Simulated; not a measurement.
**6 CO2 in a periodic box: molecular dynamics**

Purpose: to see how the packed molecules move, order and perhaps react. The start is relaxed first. Runs: 300 steps of 1 fs under a Langevin thermostat at 1000 K; 400 steps of 1 fs under a Nosé-Hoover thermostat at 1000 K. The molecules were packed at random to 1.107 g/cm³.

Method: DFT PBE+D3(BJ), plane waves, PAW, scalar-relativistic, no spin polarisation.

## (1) The structure to begin with

The cell holds 18 atoms (C6O12): a = 7.343 Å, b = 7.343 Å, c = 7.343 Å, α = 90.00°, β = 90.00°, γ = 90.00°.

The coordinates stand in the first input below.

## (2) Preparing the start

The input, input.yaml:

```yaml
accuracy: low
crystal:
  lattice:
    - [7.34342, 0.0, 0.0]
    - [0.0, 7.34342, 0.0]
    - [0.0, 0.0, 7.34342]
  atoms:
    - { symbol: C, position: [0.37147, 0.334849, 0.4112072] }
    - { symbol: O, position: [0.3379793, 0.2906557, 0.2605842] }
    - { symbol: O, position: [0.4049608, 0.3790423, 0.5618301] }
    - { symbol: C, position: [0.7409824, 0.322512, 0.8496144] }
    - { symbol: O, position: [0.7814683, 0.334701, 1.0044507] }
    - { symbol: O, position: [0.7004965, 0.310323, 0.6947781] }
    - { symbol: C, position: [0.0226059, 0.9077304, 0.849479] }
    - { symbol: O, position: [0.1438926, 0.8327721, 0.7757718] }
    - { symbol: O, position: [-0.0986809, 0.9826886, 0.9231861] }
    - { symbol: C, position: [0.1749626, 0.5106699, 0.9448966] }
    - { symbol: O, position: [0.2603708, 0.6368895, 0.9952554] }
    - { symbol: O, position: [0.0895544, 0.3844503, 0.8945377] }
    - { symbol: C, position: [0.8976305, 0.527952, 0.2523718] }
    - { symbol: O, position: [0.8703457, 0.4108721, 0.3587193] }
    - { symbol: O, position: [0.9249153, 0.645032, 0.1460244] }
    - { symbol: C, position: [0.0037193, 0.8897955, 0.4412563] }
    - { symbol: O, position: [0.1142429, 0.7734153, 0.4397901] }
    - { symbol: O, position: [-0.1068043, 1.0061756, 0.4427225] }
basis:
  ecutwfc: 420.0
kpoints:
  mp_grid: { grid: [1, 1, 1] }
hamiltonian:
  xc: pbe
  dispersion: d3bj
scf:
  occupations: { method: fermi_dirac, width: 0.05 }
  lower_state_search: "off"
relax:
  f_tol: 0.3
  max_steps: 15
  adjacent_minimum: "off"
output:
  write_density: true
  write_potential: true
  elf: true
  volumetric_format: npy
```

The run is started by

```sh
dft run input.yaml --threads 1 --pin off --max-ram 3072MiB --backend cpu --events-out ev --progress --plain --runs-dir out
```

Log (excerpt; [...] marks lines left out):

```text
Warning: RAYON_NUM_THREADS=1 ignored (pool sized by the plan → 1); use --threads N
[...]
Pseudopotentials: kind: paw
Pseudopotential: C, paw, valence charge 4, recommended cutoff 420 eV (normal), C.paw
Pseudopotential: O, paw, valence charge 6, recommended cutoff 420 eV (normal), O.paw
Functional definition: PBE
[...]
Crystal: 18 atoms, lattice volume = 396.000 Å³
Basis set: ecut = 420 eV, 7809 PW (Γ), exchange–correlation on 100×100×100 points (8 copies of the dense FFT grid, shifted against one another)
Bands: 66, of which v1, the nominal top of the filled ones, is band 48 counted from 1 (47 counted from 0)
Symmetry: 1 space group operations
Space group: P1 (ITA 1), of the structure as read, at distance tolerance 7.3e-5 Å
k-points: 1
[...]
SCF iter   1: F=—  HF=-8308.536176 eV  |F-HF|=—  |Δ(HF+E_count)|=         —  Δρ=4.64e-3  dr2=7.57e-2  ethr=1.77e-3  ⟨swp⟩=7.0  Hψ=303  notcnv=0  defer=2
[...]
relax step   1: F+E_penalty+E_count = -8308.53287869 eV  Δ(F+E_penalty+E_count) = +0.000e0 eV  max|allowed force component| = 1.631e0 eV/Å  Δτ_max = 0.0000 Å  (6 SCF iters, dr2 threshold 1.00e-4 eV, accepted)
[...]
relax step   6: F+E_penalty+E_count = -8309.84859084 eV  Δ(F+E_penalty+E_count) = -8.022e-2 eV  max|allowed force component| = 4.895e-1 eV/Å  Δτ_max = 0.1951 Å  (6 SCF iters, dr2 threshold 1.00e-4 eV, accepted)
[...]
relax step   7: F+E_penalty+E_count = -8309.91532601 eV  Δ(F+E_penalty+E_count) = -6.674e-2 eV  max|allowed force component| = 1.135e-1 eV/Å  Δτ_max = 0.2000 Å  (9 SCF iters, accepted)
```

## (3) The log goes on: start relaxed

Output, continued:

```text
preconditioner: auto → Resta (q_TF=auto, 2.154 Å⁻¹)  ε∞=2.4  [insulator: Δε(μ)=6.449 eV  Ē_g=15.627 eV  σ=0.050 eV  W_gap=1.00  n_scr=80 (ndim 8)  ℏωp=18.3 eV  f_vac=0.400  D(μ)=0.00/eV (n_scr^D=0)  ε∞_Penn≈2.4  vacuum switching on, ρ_ref=1.8e-2 e/Å³]
relax step   8: F+E_penalty+E_count = -8309.94843931 eV  Δ(F+E_penalty+E_count) = -3.311e-2 eV  max|allowed force component| = 4.357e-1 eV/Å  Δτ_max = 0.1949 Å  (9 SCF iters, accepted)
preconditioner: auto → Resta (q_TF=auto, 2.154 Å⁻¹)  ε∞=2.4  [insulator: Δε(μ)=6.435 eV  Ē_g=15.608 eV  σ=0.050 eV  W_gap=1.00  n_scr=80 (ndim 8)  ℏωp=18.3 eV  f_vac=0.400  D(μ)=0.00/eV (n_scr^D=0)  ε∞_Penn≈2.4  vacuum switching on, ρ_ref=1.8e-2 e/Å³]
relax step   9: F+E_penalty+E_count = -8309.97043446 eV  Δ(F+E_penalty+E_count) = -2.200e-2 eV  max|allowed force component| = 6.016e-1 eV/Å  Δτ_max = 0.1979 Å  (9 SCF iters, accepted)
preconditioner: auto → Resta (q_TF=auto, 2.154 Å⁻¹)  ε∞=2.4  [insulator: Δε(μ)=6.437 eV  Ē_g=15.602 eV  σ=0.050 eV  W_gap=1.00  n_scr=80 (ndim 8)  ℏωp=18.3 eV  f_vac=0.397  D(μ)=0.00/eV (n_scr^D=0)  ε∞_Penn≈2.4  vacuum switching on, ρ_ref=1.8e-2 e/Å³]
relax step  10: F+E_penalty+E_count = -8309.98780651 eV  Δ(F+E_penalty+E_count) = -1.737e-2 eV  max|allowed force component| = 8.139e-1 eV/Å  Δτ_max = 0.1539 Å  (6 SCF iters, dr2 threshold 1.00e-4 eV, accepted)
preconditioner: auto → Resta (q_TF=auto, 2.154 Å⁻¹)  ε∞=2.4  [insulator: Δε(μ)=6.510 eV  Ē_g=15.708 eV  σ=0.050 eV  W_gap=1.00  n_scr=80 (ndim 8)  ℏωp=18.3 eV  f_vac=0.400  D(μ)=0.00/eV (n_scr^D=0)  ε∞_Penn≈2.4  vacuum switching on, ρ_ref=1.8e-2 e/Å³]
relax step  11: F+E_penalty+E_count = -8310.02041479 eV  Δ(F+E_penalty+E_count) = -3.261e-2 eV  max|allowed force component| = 2.010e-1 eV/Å  Δτ_max = 0.2000 Å  (7 SCF iters, dr2 threshold 1.00e-4 eV, accepted)
preconditioner: auto → Resta (q_TF=auto, 2.154 Å⁻¹)  ε∞=2.4  [insulator: Δε(μ)=6.521 eV  Ē_g=15.684 eV  σ=0.050 eV  W_gap=1.00  n_scr=80 (ndim 8)  ℏωp=18.3 eV  f_vac=0.399  D(μ)=0.00/eV (n_scr^D=0)  ε∞_Penn≈2.4  vacuum switching on, ρ_ref=1.8e-2 e/Å³]
relax step  12: F+E_penalty+E_count = -8310.02041824 eV  Δ(F+E_penalty+E_count) = -3.454e-6 eV  max|allowed force component| = 2.015e-1 eV/Å  Δτ_max = 0.0000 Å  (4 SCF iters, accepted)
NSCF: frozen V_eff on 1 k-points
the band table was solved once a step of the walk had ended and its energy, with any forces and stress, was formed, with the checks that follow a solve (346 applications of the Hamiltonian). They found nothing against the state; the energy, forces and stress were not computed again (output.eigenvalues in the input reference)
WARN: The output density's exchange-correlation potential varies sharply where the density is thin. Do not read a vacuum level from v_tot or v_xc, or from such a field of the output density. On a cell that repeats whose density bears no net charge and no dipole along the vacuum's axis use v_es (v_loc + v_h of the components); under efield.dipole_correction with no amplitude use v_es + v_field, which holds any external_charges[].barrier, or the levels of the report's work_function block, which leave it out; under a non-zero efield.amplitude the vacuum is tilted and has no level; on a cell that repeats and bears such a dipole with no correction it is tilted too, and efield.dipole_correction with no amplitude gives each side of its ramp a level where efield: is served; in a cell that repeats whose density bears a net charge (total_charge, or a fill off its count) it is curved and has none; of a slab under crystal.periodic whose density bears no net charge use v_es, which has a level on each side, short of where the two are joined; of another it falls or rises all the way out and has none; of a slab beside external_charges read slab_vacuum_level instead, which it has where they leave it neutral. The grid or the basis barely resolves most such structure, and the values can differ between equally converged runs; as a rule a tighter scf.convergence.dr2_threshold does not remove it. Where the density itself ripples (under the LDA too) a higher basis.ecutwfc lessens it. The files hold the spikes' plane waves up to the density's cutoff. Files: v_tot_of_output_density and the like, and their columns of v_z.tsv (output.write_potential); v_xc_of_output_density and the like, and their columns of v_comp_z.tsv (output.write_potential_components). Measured: with its Gaussian average of σ = 0.25 Å subtracted twice, the exchange-correlation potential is over 0.1 eV at 4118 of the grid points where the equally averaged density (valence and model cores) is under 1e-3 e/Å³, and 1.87 eV at the most among them, at an averaged density of 4.1e-4 e/Å³. The input density's (outcome.potential() and, of a run that writes arrays, v_tot and v_xc) is over 0.1 eV, so measured, at 4119 points of its own thin density, 1.88 eV at the most. See output.write_potential in the manual, Limitations
Free energy (F): -8310.020418 eV
Harris-Foulkes:  -8310.020418 eV  (|F-HF|=3.33e-8)
Internal energy: -8310.020418 eV  (E = F + TS)
E sigma→0 (E₀):  -8310.020418 eV
Fermi energy:    -1.116733 eV
[...]
--- Per-component energies (eV) ---
  E_band       = -1103.660136
  E_kinetic    = 2609.956911
  E_local      = -9536.387041  (includes V_loc(G=0)·N_el)
  E_nonlocal   = 749.935550
  E_hartree    = 3498.129121
  E_xc         = -1148.404987
  E_vxc        = -1451.294875  (∫ρ·V_xc dr)
  E_paw        = -2494.725328  (= ΣΔE_a)
  E_vpaw       = -472.156627  (= ΣTr[D̂ρ^β])
  E_aug_tail   = 0.029337  (compensation charges beyond the density's cutoff)
  E_ewald      = -1987.725238
  E_disp       = -0.828743  (pairwise vdW)
  E_smearing   = -0.000000  (= −TS)
  E_closure    = -0.000000  (closes the sum)
  Σ components = -8310.020418   (vs F -8310.020418, Δ=0.00e0)
--- Forces (eV/Å), atoms counted from 1 ---
  atom   1  C     -0.02210167    -0.00517288    -0.03788867
  atom   2  O     -0.10323488    -0.09138970    -0.10195909
  atom   3  O      0.12201639     0.11633572     0.13363566
  atom   4  C     -0.04720463     0.02483660     0.09367595
  atom   5  O     -0.01742877    -0.00337981     0.02980341
  atom   6  O      0.04427945    -0.04710320    -0.12018607
  atom   7  C     -0.03604957     0.01599654     0.04642093
  atom   8  O      0.05481592    -0.01389717    -0.05522679
  atom   9  O      0.00254009    -0.00447005     0.01085288
  atom  10  C      0.00201881     0.00987208    -0.00243746
  atom  11  O      0.02713808     0.03943385     0.01873062
  atom  12  O     -0.02128727    -0.04465878    -0.02560003
  atom  13  C      0.00312159     0.00162094    -0.05336645
  atom  14  O     -0.03628828    -0.04899408     0.20146154
  atom  15  O      0.03120749     0.03614193    -0.14620971
  atom  16  C      0.01867716    -0.02024947    -0.00709619
  atom  17  O     -0.00857894     0.01502636     0.00090483
  atom  18  O     -0.01365209     0.02009377     0.01455228
  max |Σ_I F_I| component: 6.76e-5 eV/Å
--- Band table (eV) ---
  k-point 0: bands = ["-24.8263", "-24.7599", "-24.7120", "-24.6882", "-24.6565", "-24.5237", "-23.8185", "-23.7583", "-23.7347", "-23.7219", "-23.6772", "-23.5431", "-9.6419", "-9.5611", "-9.5000", "-9.4831", "-9.4582", "-9.2779", "-8.7806", "-8.7174", "-8.6180", "-8.5980", "-8.4998", "-8.4799", "-8.3376", "-8.3004", "-8.2807", "-8.2151", "-8.1406", "-8.1380", "-8.0765", "-8.0313", "-7.9234", "-7.8960", "-7.8680", "-7.7460", "-4.9420", "-4.8422", "-4.7999", "-4.7590", "-4.7304", "-4.6482", "-4.6210", "-4.6009", "-4.5403", "-4.5336", "-4.4348", "-4.3876", "2.1332", "3.4932", "3.5918", "3.7182", "3.7710", "3.8881", "3.9324", "3.9854", "4.0568", "4.1183", "4.1736", "4.2995", "4.4278", "4.6440", "4.8279", "5.1212", "5.2248", "5.9414"]
--- Relaxed structure (12 steps of the walk, 12 accepted, 0 SCFs on fresh bases) ---
  F+E_penalty+E_count = -8310.02041824 eV   max|allowed force component| = 2.015e-1 eV/Å
  atoms:
    - { symbol: C, position: [0.33463987863653116, 0.3844414448281568, 0.4140518963250447] }
    - { symbol: O, position: [0.24433578222553864, 0.3049421283965735, 0.30971073009590033] }
    - { symbol: O, position: [0.4245398641850458, 0.46387500879063687, 0.5181338176073723] }
    - { symbol: C, position: [0.6381959836778431, 0.21037401150709598, 0.8773402829596965] }
    - { symbol: O, position: [0.579624145055059, 0.2514518812842653, 1.0200208252899226] }
    - { symbol: O, position: [0.6952172895809979, 0.16980504352710407, 0.7347599712060916] }
    - { symbol: C, position: [0.0775410459240797, 0.9777254080548401, 0.9050881213450471] }
    - { symbol: O, position: [0.17817569212351114, 0.9334651082289991, 0.7901400405361587] }
    - { symbol: O, position: [-0.023408746660231766, 1.0207397479573246, 1.0206104631246726] }
    - { symbol: C, position: [0.2472569884521191, 0.48195986086583115, 0.9195677383510531] }
    - { symbol: O, position: [0.31939476506135644, 0.5993718606048257, 0.9989743780978634] }
    - { symbol: O, position: [0.1747261281338965, 0.36498847702413345, 0.8393079050642502] }
    - { symbol: C, position: [0.8551501618180998, 0.5284770949275518, 0.23213039164146357] }
    - { symbol: O, position: [0.8407903284644065, 0.4875472840097081, 0.3848731815982619] }
    - { symbol: O, position: [0.8699616166608035, 0.5709882280736173, 0.07922187334172405] }
    - { symbol: C, position: [0.059652392484190284, 0.9107859071734385, 0.4009717336333417] }
    - { symbol: O, position: [0.1740850951828882, 0.8098924057031543, 0.3540049392381588] }
    - { symbol: O, position: [-0.05576631100613479, 1.0096953990427424, 0.4475674105439756] }
```

It took 32 s on 1 thread of Arm Neoverse V1, shared host; peak memory 0.4 GiB.

The steps of the relaxation:

```csv
step,energy from step 1 (eV/cell),largest force component (eV/Å)
1,0.0000,1.6314
2,-0.6655,0.6073
3,-0.9557,0.7057
4,-1.1089,1.1432
5,-1.2355,0.6402
6,-1.3157,0.4895
7,-1.3824,0.1134
8,-1.4156,0.4357
9,-1.4376,0.6016
10,-1.4549,0.8139
11,-1.4875,0.2010
12,-1.4875,0.2015
```

Step 1 is the start. Step 12 solves the same geometry again.

The atom that moved most is O5, by 1.61 Å.

## (4) Run 1

300 steps of 1 fs under a Langevin thermostat at 1000 K, from the relaxed start.

The input, input.yaml:

```yaml
accuracy: low
crystal:
  lattice:
    - [7.34342, 0.0, 0.0]
    - [0.0, 7.34342, 0.0]
    - [0.0, 0.0, 7.34342]
  atoms:
    - { symbol: C, position: [0.33463988, 0.38444144, 0.4140519] }
    - { symbol: O, position: [0.24433578, 0.30494213, 0.30971073] }
    - { symbol: O, position: [0.42453986, 0.46387501, 0.51813382] }
    - { symbol: C, position: [0.63819598, 0.21037401, 0.87734028] }
    - { symbol: O, position: [0.57962415, 0.25145188, 1.02002083] }
    - { symbol: O, position: [0.69521729, 0.16980504, 0.73475997] }
    - { symbol: C, position: [0.07754105, 0.97772541, 0.90508812] }
    - { symbol: O, position: [0.17817569, 0.93346511, 0.79014004] }
    - { symbol: O, position: [-0.02340875, 1.02073975, 1.02061046] }
    - { symbol: C, position: [0.24725699, 0.48195986, 0.91956774] }
    - { symbol: O, position: [0.31939477, 0.59937186, 0.99897438] }
    - { symbol: O, position: [0.17472613, 0.36498848, 0.83930791] }
    - { symbol: C, position: [0.85515016, 0.52847709, 0.23213039] }
    - { symbol: O, position: [0.84079033, 0.48754728, 0.38487318] }
    - { symbol: O, position: [0.86996162, 0.57098823, 0.07922187] }
    - { symbol: C, position: [0.05965239, 0.91078591, 0.40097173] }
    - { symbol: O, position: [0.1740851, 0.80989241, 0.35400494] }
    - { symbol: O, position: [-0.05576631, 1.0096954, 0.44756741] }
basis:
  ecutwfc: 420.0
kpoints:
  mp_grid: { grid: [1, 1, 1] }
hamiltonian:
  xc: pbe
  dispersion: d3bj
scf:
  occupations: { method: fermi_dirac, width: 0.05 }
  lower_state_search: "off"
md:
  timestep: 1
  n_steps: 300
  ensemble: nvt_langevin
  temperature: 1000.0
  initial_velocities: maxwell_boltzmann
  seed: 617582
  friction: 0.02
```

The run is started by

```sh
dft run input.yaml --threads 1 --pin off --max-ram 3072MiB --backend cpu --events-out ev --progress --plain --runs-dir out
```

Log (excerpt; [...] marks lines left out):

```text
Warning: md: disabling space-group detection — thermal motion breaks the input geometry's symmetry, so no spatial operation reduces the k-mesh or symmetrises the density; time reversal is kept, so that k and −k are solved as one point where they differ and the mesh holds both, and exact [...]
Warning: RAYON_NUM_THREADS=1 ignored (pool sized by the plan → 1); use --threads N
[...]
[... 4 set-up lines as earlier in the session ...]
[...]
Bands: 66, of which v1, the nominal top of the filled ones, is band 48 counted from 1 (47 counted from 0)
[... 1 set-up line as earlier in the session ...]
k-points: 1
[...]
SCF iter   1: F=—  HF=-8310.018906 eV  |F-HF|=—  |Δ(HF+E_count)|=         —  Δρ=4.68e-3  dr2=6.93e-2  ethr=1.77e-3  ⟨swp⟩=6.0  Hψ=286  notcnv=0
[...]
md step     0: t =     0.00 fs  T =   944.4 K  F+E_penalty+E_count = -8310.02041827 eV  E_kin = 2.197420 eV  (9 SCF iters)
[...]
md step     4: t =     4.00 fs  T =   891.3 K  F+E_penalty+E_count = -8309.74072897 eV  E_kin = 2.073762 eV  (8 SCF iters)
md step     5: t =     5.00 fs  T =   848.7 K  F+E_penalty+E_count = -8309.71649483 eV  E_kin = 1.974691 eV  (7 SCF iters)
```

## (5) The log goes on: dynamics from the start

The log, continued (excerpt; [...] marks lines left out):

```text
md step     6: t =     6.00 fs  T =   814.2 K  F+E_penalty+E_count = -8309.71389075 eV  E_kin = 1.894439 eV  (7 SCF iters)
[...]
md step    21: t =    21.00 fs  T =   984.5 K  F+E_penalty+E_count = -8309.48130245 eV  E_kin = 2.290675 eV  (7 SCF iters)
[...]
md step    36: t =    36.00 fs  T =   762.0 K  F+E_penalty+E_count = -8309.37182407 eV  E_kin = 1.772835 eV  (8 SCF iters)
[...]
  atom   3  O     -1.76397640     3.26003733    -2.83772084
  atom   4  C      3.13364431     3.66706421    -7.86298877
  atom   5  O     -1.94914114    -2.81064583     5.22321804
  atom   6  O     -1.20051244    -1.02342764     2.47908942
  atom   7  C     -2.37612317     2.85848583     1.60375705
  atom   8  O      1.72145497    -2.03511895    -1.12592124
[...]
--- MD trajectory: 300 steps, t = 0.0 → 300.0 fs ---
  final state: T = 1175.3 K   F+E_penalty+E_count = -8308.60056967 eV   E_kin = 2.734589 eV
```

It took 11 min on 1 thread of Arm Neoverse V1, shared host; peak memory 0.4 GiB.

## (6) The trajectory

The trajectory, every 16 steps (energies from step 0); msd is the mean square displacement from the start, the centre of mass held:

```csv
time (fs),T (K),potential energy change (meV/atom),msd O (Å²),msd C (Å²)
0.0,944,0.0,0.000,0.000
16.0,856,34.0,0.036,0.012
32.0,834,38.4,0.104,0.062
48.0,764,58.8,0.185,0.131
64.0,931,54.8,0.309,0.189
80.0,877,64.9,0.435,0.224
96.0,1121,54.7,0.545,0.279
112.0,999,84.7,0.650,0.373
128.0,1215,73.6,0.778,0.372
144.0,796,48.7,0.876,0.403
160.0,956,54.2,0.943,0.458
176.0,857,55.1,1.043,0.513
192.0,772,84.1,1.157,0.550
208.0,1132,76.0,1.243,0.539
224.0,1578,92.2,1.312,0.589
240.0,1064,125.3,1.398,0.617
256.0,915,127.5,1.519,0.564
272.0,1217,97.0,1.624,0.580
288.0,1188,97.9,1.671,0.539
300.0,1175,78.9,1.643,0.505
```

time (fs), T (K) and a bar:
```
      0.0        944 ##########
     13.0        786 ######
     26.0       1084 ###############
     39.0        600 
     52.0        733 ####
     65.0        936 ##########
     78.0        933 ##########
     91.0        998 ############
    104.0       1024 #############
    117.0       1157 #################
    130.0       1124 ################
    143.0        935 ##########
    157.0        839 #######
    170.0        871 ########
    183.0        896 #########
    196.0        973 ###########
    209.0       1030 #############
    222.0       1597 ##############################
    235.0       1292 #####################
    248.0       1050 ##############
    261.0       1219 ###################
    274.0       1199 ##################
    287.0       1191 ##################
    300.0       1175 #################
```

Pair distribution over the second half of the run:

```csv
r (Å),g O–O,g C–O,g C–C
0.68,0.00,0.00,0.00
0.84,0.00,0.00,0.00
1.00,0.00,0.49,0.00
1.16,0.00,20.82,0.00
1.32,0.00,2.49,0.00
1.48,0.00,0.00,0.00
1.64,0.00,0.00,0.00
1.80,0.00,0.00,0.00
1.96,0.00,0.00,0.00
2.12,0.00,0.00,0.00
2.28,2.11,0.00,0.00
2.44,1.42,0.10,0.00
2.60,0.39,0.44,0.28
2.76,1.07,0.66,0.33
2.92,1.16,0.72,0.74
3.08,1.76,0.92,0.53
3.24,1.51,1.44,0.77
3.40,1.11,1.37,1.26
3.56,1.50,0.88,1.78
```

First peaks of g(r) (not always the tallest), and, where a minimum follows, the mean number of second-named atoms round a first-named one up to the next minimum:

```csv
pair,peak (Å),height,minimum (Å),neighbours
O–O,2.36,2.7,2.52,1.1
C–O,1.16,20.8,1.40,2.0
```

[end of part 1 of 2]
